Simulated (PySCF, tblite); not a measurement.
# C₅H₇BO₂: geometry, infrared bands and NMR shifts

Aim: predict the infrared bands and NMR shifts of C₅H₇BO₂ (`C/C=C\C#CB(O)O`).

Computed with tblite 0.8.0 and PySCF 2.14.0, with density-fitted response routines of our own, on a single molecule in the gas phase. Atoms count from 0, in the outputs and in this text.

### 1 The starting structure

15 atoms, charge 0, multiplicity 1; geometry from: force field or distance geometry start.

Bonds of the start (Å): C0–C1 1.49, C1–C2 1.33, C2–C3 1.42, C3–C4 1.21, C4–B5 1.55, B5–O6 1.49, B5–O7 1.47, C0–H8 1.11, C0–H9 1.12, C0–H10 1.14, C1–H11 1.09, C2–H12 1.08, O6–H13 1.00, O7–H14 0.99.

### 2 Geometry optimisation with GFN2-xTB

Job settings and geometry (Å):

```
{"job": {"kind": "relax", "xc": "GFN2-xTB", "basis": "xTB"}, "charge": 0, "multiplicity": 1}
C     -2.306500    -0.445100     0.020200
C     -2.163900     0.972700    -0.410900
C     -0.977800     1.512000    -0.684100
C      0.203200     0.726900    -0.598400
C      1.207800     0.055300    -0.505500
B      2.500400    -0.790200    -0.396800
O      3.793400    -0.065600    -0.499600
O      2.493900    -1.805100     0.666000
H     -1.711600    -0.720900     0.920900
H     -2.112400    -1.179500    -0.796900
H     -3.406600    -0.610200     0.253000
H     -3.076100     1.561100    -0.470100
H     -0.872000     2.546000    -0.986100
H      3.576000     0.885300    -0.303100
H      2.847900    -2.634800     0.263700
```

Command:

```console
$ OMP_NUM_THREADS=1 python probes_run.py task.json out
```

This one command runs all jobs of the session in turn.

Output:

```text
step      E/eV     max force
  0    -641.66647    3.938
  1    -642.16453    2.760
  2    -642.36038    5.475
  3    -642.50972    3.118
  4    -642.61859    1.344
  5    -642.68608    0.894
  6    -642.78657    1.807
  7    -642.85026    1.530
  8    -642.94880    1.210
  9    -643.02909    1.133
 10    -643.07898    0.770
 11    -643.11775    0.577
 12    -643.13795    0.575
 13    -643.15279    0.602
 14    -643.16140    0.282
 15    -643.16682    0.219
 16    -643.17179    0.211
 17    -643.17677    0.213
 18    -643.18143    0.201
 19    -643.18527    0.174
 20    -643.18815    0.129
 21    -643.19000    0.122
 22    -643.19111    0.107
 23    -643.19188    0.081
 24    -643.19255    0.067
 25    -643.19312    0.067
 26    -643.19352    0.056
 27    -643.19375    0.035
 28    -643.19389    0.032
 29    -643.19401    0.034
 30    -643.19418    0.033
 31    -643.19440    0.054
 32    -643.19467    0.053
 33    -643.19496    0.044
 34    -643.19527    0.057
 35    -643.19563    0.059
 36    -643.19601    0.074
 37    -643.19633    0.060
 38    -643.19657    0.045
 39    -643.19682    0.056
 40    -643.19717    0.069
 41    -643.19762    0.098
 42    -643.19813    0.089
 43    -643.19863    0.067
 44    -643.19913    0.061
 45    -643.19973    0.094
 46    -643.20032    0.093
 47    -643.20075    0.054
 48    -643.20103    0.036
 49    -643.20126    0.043
 50    -643.20158    0.075
 51    -643.20205    0.095
 52    -643.20270    0.092
 53    -643.20346    0.058
 54    -643.20407    0.062
 55    -643.20441    0.063
 56    -643.20457    0.052
 57    -643.20492    0.042
 58    -643.20546    0.044
 59    -643.20613    0.050
 60    -643.20690    0.072
 61    -643.20787    0.118
 62    -643.20888    0.131
 63    -643.21115    0.114
 64    -643.21295    0.108
 65    -643.21509    0.148
 66    -643.21518    0.236
 67    -643.21774    0.272
 68    -643.22008    0.103
 69    -643.22181    0.091
 70    -643.22381    0.334
 71    -643.22683    0.108
 72    -643.22812    0.102
 73    -643.22599    0.442
 74    -643.23171    0.080
 75    -643.23314    0.078
 76    -643.23534    0.188
 77    -643.23634    0.068
 78    -643.23704    0.063
 79    -643.23851    0.059
 80    -643.23952    0.054
 81    -643.23995    0.035
 82    -643.24017    0.036
 83    -643.24037    0.051
 84    -643.24050    0.043
 85    -643.24067    0.048
 86    -643.24086    0.041
 87    -643.24105    0.033
 88    -643.24128    0.032
 89    -643.24152    0.032
 90    -643.24170    0.031
 91    -643.24183    0.026
 92    -643.24193    0.028
 93    -643.24199    0.034
 94    -643.24207    0.024
 95    -643.24213    0.022
 96    -643.24220    0.027
 97    -643.24230    0.028
 98    -643.24237    0.022
 99    -643.24242    0.012
100    -643.24244    0.012
101    -643.24245    0.010
```

The steps of the relaxation: (not every step is listed)

| step | energy from step 0 (eV) | largest force (eV/Å) |
| --- | --- | --- |
| 0 | 0.0000 | 3.9375 |
| 1 | -0.4981 | 2.7595 |
| 2 | -0.6939 | 5.4755 |
| 3 | -0.8433 | 3.1180 |
| 4 | -0.9521 | 1.3445 |
| 5 | -1.0196 | 0.8944 |
| 6 | -1.1201 | 1.8070 |
| 7 | -1.1838 | 1.5302 |
| 8 | -1.2823 | 1.2101 |
| 16 | -1.5053 | 0.2107 |
| 24 | -1.5261 | 0.0672 |
| 32 | -1.5282 | 0.0534 |
| 40 | -1.5307 | 0.0692 |
| 48 | -1.5346 | 0.0361 |
| 56 | -1.5381 | 0.0521 |
| 64 | -1.5465 | 0.1081 |
| 72 | -1.5616 | 0.1025 |
| 80 | -1.5730 | 0.0538 |
| 88 | -1.5748 | 0.0322 |
| 96 | -1.5757 | 0.0274 |
| 97 | -1.5758 | 0.0279 |
| 98 | -1.5759 | 0.0220 |
| 99 | -1.5760 | 0.0121 |
| 100 | -1.5760 | 0.0124 |
| 101 | -1.5760 | 0.0099 |

Close pairs (by a distance rule), those that changed most:

| bond | before (Å) | after (Å) | change (Å) |
| --- | --- | --- | --- |
| B5–O7 | 1.470 | 1.351 | -0.119 |
| B5–O6 | 1.486 | 1.367 | -0.118 |
| C0–H10 | 1.137 | 1.090 | -0.046 |
| O6–H13 | 0.995 | 0.955 | -0.040 |
| O7–H14 | 0.988 | 0.958 | -0.030 |
| C0–H8 | 1.114 | 1.087 | -0.027 |
| C0–H9 | 1.116 | 1.090 | -0.025 |
| C4–B5 | 1.548 | 1.529 | -0.019 |

The end geometry stands in the next job.

### 3 Infrared spectrum with GFN2-xTB

Job settings and geometry (Å):

```
{"job": {"kind": "ir", "xc": "GFN2-xTB", "basis": "xTB"}, "charge": 0, "multiplicity": 1}
C     -2.515428    -0.448281    -0.067728
C     -2.202367     0.945771    -0.485007
C     -0.971095     1.432643    -0.647438
C      0.206188     0.686347    -0.441943
C      1.225241     0.057264    -0.267710
B      2.542923    -0.690387    -0.060474
O      3.756800    -0.102812    -0.286597
O      2.519474    -1.973498     0.360432
H     -1.603079    -1.015192     0.098559
H     -3.110796    -0.944035    -0.834682
H     -3.105633    -0.440983     0.848709
H     -3.053233     1.590929    -0.663310
H     -0.821213     2.461133    -0.954158
H      3.735441     0.803318    -0.586298
H      3.392364    -2.354229     0.460077
```

Output:

```text
mode    cm-1     km/mol
  1      13.9      2.02
  2      60.4      1.41
  3     104.3      1.18
  4     132.7      0.15
  5     133.1      0.18
  6     256.8      0.42
  7     327.8      2.43
  8     341.5     12.55
  9     447.9      6.60
 10     463.2      1.21
 11     531.0     36.77
 12     553.6     53.20
 13     562.7     20.36
 14     625.9    323.60
 15     689.2     10.67
 16     759.4     14.29
 17     910.4      0.22
 18     942.1    113.96
 19     950.4    164.07
 20     972.4     66.45
 21    1034.2      2.24
 22    1038.5     44.09
 23    1105.1     36.33
 24    1228.7    210.28
 25    1235.6    317.90
 26    1296.9    390.80
 27    1353.7    107.16
 28    1402.4     16.74
 29    1470.6      6.13
 30    1474.1      7.55
 31    1672.6     21.46
 32    2292.4    134.98
 33    2993.9     26.66
 34    3010.3     32.78
 35    3031.6     25.67
 36    3048.2      3.67
 37    3061.7     77.49
 38    3623.3     23.30
 39    3669.9     12.21
```

The strongest bands and the atoms that carry them (share of the mass-weighted mode):

```csv
cm⁻¹,km/mol,atoms
626,323.6,"H14 67 %, B5 16 %, O7 11 %"
942,114.0,"H14 39 %, O7 24 %, O6 15 %"
950,164.1,"H13 70 %, H14 12 %, O6 11 %"
1229,210.3,"H11 34 %, B5 22 %, H12 17 %"
1236,317.9,"B5 43 %, H12 22 %"
1297,390.8,"B5 57 %, O7 12 %"
1354,107.2,"H11 26 %, C2 19 %, H12 13 %, C1 12 %"
2292,135.0,"C3 52 %, C4 47 %"
```

### 4 Nuclear shieldings: PBE0/pcSseg-1

The job, as its differences from that of step 3:

```diff
@@ -1,2 +1,2 @@
-{"job": {"kind": "ir", "xc": "GFN2-xTB", "basis": "xTB"}, "charge": 0, "multiplicity": 1}
+{"job": {"kind": "nmr", "xc": "PBE0", "basis": "pcSseg-1"}, "charge": 0, "multiplicity": 1}
 C     -2.515428    -0.448281    -0.067728
```

With the program's defaults for keys left out, this is: GIAO PBE0/pcSseg-1 NMR shielding, non-relativistic, gas phase.

Output:

```text
coarse grid: 13032 points
cycle   1  E = -369.4045654184  dE =  1.182e+00  |g| = 8.878e-01  |ddm| = 3.857e+00
cycle   2  E = -369.2975504585  dE =  1.070e-01  |g| = 1.187e+00  |ddm| = 1.295e+00
cycle   3  E = -369.5497757106  dE = -2.522e-01  |g| = 1.364e-01  |ddm| = 7.765e-01
cycle   4  E = -369.5530633673  dE = -3.288e-03  |g| = 7.862e-02  |ddm| = 1.622e-01
cycle   5  E = -369.5544652660  dE = -1.402e-03  |g| = 2.517e-02  |ddm| = 6.640e-02
cycle   6  E = -369.5546185468  dE = -1.533e-04  |g| = 3.275e-03  |ddm| = 2.168e-02
cycle   7  E = -369.5546209347  dE = -2.388e-06  |g| = 9.911e-04  |ddm| = 3.954e-03
final grid: 127272 points
cycle   8  E = -369.6214920776  dE = -3.922e-05  |g| = 8.395e-03  |ddm| = 4.773e-02
cycle   9  E = -369.6214840601  dE =  8.017e-06  |g| = 1.084e-02  |ddm| = 1.331e-02
cycle  10  E = -369.6215070648  dE = -2.300e-05  |g| = 1.184e-03  |ddm| = 6.988e-03
cycle  11  E = -369.6215073293  dE = -2.645e-07  |g| = 4.016e-04  |ddm| = 1.015e-03
cycle  12  E = -369.6215073576  dE = -2.823e-08  |g| = 2.133e-04  |ddm| = 4.008e-04
cycle  13  E = -369.6215073689  dE = -1.129e-08  |g| = 2.882e-05  |ddm| = 1.693e-04
cycle  14  E = -369.6215073690  dE = -1.785e-10  |g| = 1.344e-05  |ddm| = 3.671e-05
converged SCF energy = -369.6215073690

GIAO shielding tensors (ppm)
atom      isotropic    diamagn.    paramagn.     s11        s22        s33       span
  0 C      166.321     249.743     -83.422    147.554    169.472    181.936     34.382
  1 C       30.532     258.622    -228.090   -101.053     29.202    163.447    264.500
  2 C       71.570     260.481    -188.911    -29.786     91.260    153.236    183.022
  3 C       84.489     261.679    -177.190    -15.969      0.312    269.122    285.092
  4 C       83.777     261.964    -178.187      5.059     34.151    212.121    207.063
  5 B       80.547     196.280    -115.733     65.683     79.157     96.800     31.117
  6 O      205.329     384.495    -179.167     87.768    259.962    268.256    180.489
  7 O      215.884     386.684    -170.800    112.009    255.547    280.096    168.087
  8 H       28.663      32.282      -3.619     23.838     29.203     32.949      9.111
  9 H       29.890      28.567       1.323     26.377     27.131     36.164      9.787
 10 H       29.892      29.080       0.813     26.357     27.158     36.162      9.805
 11 H       25.186      30.151      -4.965     23.418     23.996     28.142      4.725
 12 H       25.987      30.839      -4.853     22.507     27.009     28.445      5.938
 13 H       27.417      32.413      -4.996     21.691     24.622     35.937     14.246
 14 H       27.600      28.430      -0.830     21.899     23.657     37.244     15.345
```

Wall time 40 s (1 thread of Arm Neoverse N1, shared host); peak memory 0.75 GiB.

The references, computed at this level on geometries of the same kind, shield at (ppm): 1H TMS 31.72, 13C TMS 186.9, 17O H2O 336.1, 11B BF3·OEt2 100.1. Their shielding less the atom's gives the shift. The references are single molecules in the gas phase, so shifts against H2O, NH3, PH3, H3PO4 or CFCl3 are not on the usual liquid scales and can be off by tens of ppm. Atoms listed in one row are averaged.

```
      atoms                           environment  σ (ppm)  δ (ppm)  δ scaled to CDCl3
         C1                             alkene CH     30.5    156.4              150.7
         C2                             alkene CH     71.6    115.4              110.7
         C4                         alkyne carbon     83.8    103.1               98.8
         C3                         alkyne carbon     84.5    102.4               98.1
         C0                 allylic methyl carbon    166.3     20.6               18.2
        H11              hydrogen on an alkene CH    25.19     6.53               6.26
        H12              hydrogen on an alkene CH    25.99     5.73               5.51
   H13, H14     hydrogen on an oxygen bonded to B    27.51     4.21                  –
H8, H9, H10  hydrogen on an allylic methyl carbon    29.48     2.24               2.21
         B5                boron bonded to C, 2 O     80.5     19.5                  –
     O6, O7                 oxygen bonded to B, H    210.6    125.5                  –
```

The scaled column applies a straight-line fit of computed shieldings to shifts measured in CDCl3 (root-mean-square error 0.16 ppm for H, 1.9 ppm for C).

Charges from the same density, by scheme (e):

```
 atoms  Mulliken    IAO  Hirshfeld  ESP fit
    C0     -0.21  -0.43      -0.11    -0.44
    C1     -0.21  -0.09      -0.01     0.23
    C2     -0.24  -0.19      -0.05    -0.59
    C3      0.05  -0.01      -0.03     0.42
    C4     -0.22  -0.21      -0.14    -0.68
    B5      0.49   0.48       0.24     0.90
O6, O7     -0.41  -0.55      -0.26    -0.72
```

Mayer bond orders: C0–C1 1.08, C1–C2 1.85, C2–C3 1.15, C3–C4 2.40, C4–B5 0.98, B5–O6 1.21, B5–O7 1.28.

### 5 Outcome

| quantity | value |
| --- | --- |
| strongest single infrared mode (GFN2-xTB) | 1297 cm⁻¹, 391 km/mol |
| zero-point energy (GFN2-xTB) | 69.8 kcal/mol |
| 13C shifts against TMS (PBE0/pcSseg-1) | 156.4, 115.4, 103.1, 102.4, 20.6 ppm |
| 1H shifts against TMS (PBE0/pcSseg-1, means over atoms taken as alike) | 6.53, 5.73, 4.21, 2.24 ppm |
| 11B shifts against BF3·OEt2 (PBE0/pcSseg-1) | 19.5 ppm |
| 17O shifts against H2O (PBE0/pcSseg-1, means over atoms taken as alike) | 125.5 ppm |

Over 101 steps the energy fell by 1.576 eV; of the close pairs, B5–O7 changed most, 1.470 to 1.351 Å. No mode is imaginary among the 39: a minimum at this level. The strongest single mode, at 1297 cm⁻¹, moves mainly B5. Unscaled tight-binding wavenumbers are off by several per cent, some by more. Its intensities can rank the bands wrongly. At PBE0/pcSseg-1: The largest span, 285 ppm, is at C3, where the paramagnetic term is -177 ppm.
